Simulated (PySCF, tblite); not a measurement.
**C₇H₇BrO₂: geometry, infrared bands and NMR shifts**

Wanted: the infrared bands and NMR shifts of C₇H₇BrO₂ (`CCc1ccoc1C(=O)Br`), by calculation.

Programs: tblite 0.8.0 and PySCF 2.14.0, with density-fitted response routines of our own. Each step states its level of theory. These are calculated values for one molecule in the gas phase, unless marked as measured. Atoms count from 0, in the outputs and in this text.

## (1) The starting structure

17 atoms, charge 0, multiplicity 1; geometry from: force field or distance geometry start.

Bonds of the start (Å): C0–C1 1.53, C1–C2 1.48, C2–C3 1.42, C3–C4 1.37, C4–O5 1.36, O5–C6 1.38, C6–C7 1.44, C7–O8 1.22, C7–Br9 1.92, C6–C2 1.40, C0–H10 1.10, C0–H11 1.08, C0–H12 1.10, C1–H13 1.09, C1–H14 1.09, C3–H15 1.09, C4–H16 1.08.

## (2) Geometry optimisation with GFN2-xTB

What the job is given:

```
{"job": {"kind": "relax", "xc": "GFN2-xTB", "basis": "xTB"}, "charge": 0, "multiplicity": 1}
C      2.041700     0.329500     0.848900
C      1.371700    -0.163100    -0.437600
C     -0.070600    -0.453300    -0.245200
C     -0.666000    -1.710300     0.025200
C     -2.021100    -1.516400     0.122100
O     -2.320100    -0.210600    -0.100100
C     -1.135900     0.455800    -0.324300
C     -1.154300     1.878400    -0.569300
O     -0.180200     2.582900    -0.780500
Br    -2.859200     2.771000    -0.589600
H      1.573300     1.264400     1.192100
H      3.094900     0.514400     0.682900
H      1.933900    -0.401800     1.666000
H      1.524900     0.566000    -1.231200
H      1.882400    -1.073700    -0.753600
H     -0.158800    -2.662400     0.174400
H     -2.863800    -2.158700     0.309600
```

Run with:

```
> OMP_NUM_THREADS=1 python probes_run.py task.json out
```

One launch serves the whole session: the jobs run in the order shown.

**Question.** This job is followed by: GFN2-xTB harmonic vibrations, gas phase; GIAO PBE0/pcSseg-1 NMR shielding, non-relativistic, gas phase. Predict these results of the whole session: strongest single infrared mode (GFN2-xTB); zero-point energy (GFN2-xTB); 13C shifts against TMS (PBE0/pcSseg-1); 1H shifts against TMS (PBE0/pcSseg-1, means over atoms taken as alike); 17O shifts against H2O (PBE0/pcSseg-1); 79Br shifts against HBr (PBE0/pcSseg-1).

As calculated:

| quantity | value |
| --- | --- |
| strongest single infrared mode (GFN2-xTB) | 1804 cm⁻¹, 464 km/mol |
| zero-point energy (GFN2-xTB) | 77.6 kcal/mol |
| 13C shifts against TMS (PBE0/pcSseg-1) | 171.5, 155.4, 153.3, 145.5, 122.7, 24.3, 18.2 ppm |
| 1H shifts against TMS (PBE0/pcSseg-1, means over atoms taken as alike) | 7.72, 6.74, 2.97, 1.23 ppm |
| 17O shifts against H2O (PBE0/pcSseg-1) | 555.8, 318.9 ppm |
| 79Br shifts against HBr (PBE0/pcSseg-1) | 998 ppm |

What this shows: Relaxing lowered the energy by 0.155 eV in 38 steps; the close pair that moved most is C7–Br9, from 1.925 to 1.977 Å. All 45 modes are real, so the xTB geometry is a minimum. The strongest single mode, at 1804 cm⁻¹, moves mainly C7 and O8. GFN2-xTB is a fitted tight-binding method: band positions and strengths are rough. Its intensities can rank the bands wrongly. C7 stands next to heavy halogen, whose spin-orbit shielding this run leaves out, so the computed shift lies too far downfield, most of all for carbon beside Br or I. At PBE0/pcSseg-1: The largest span, 1988 ppm, is at Br9, where the paramagnetic term is -1499 ppm. NICS(1)zz of -23 ppm above the planar ring from C2 marks a diatropic (aromatic) ring current. Spin-orbit coupling is left out, which matters for shieldings and couplings at and beside the heavy atoms.

Wall times with 17 atoms in the input: PBE0/pcSseg-1 NMR shielding in PySCF, 59 s, on one thread of AMD EPYC 7R43. The hosts were shared with other jobs, which can slow a run.
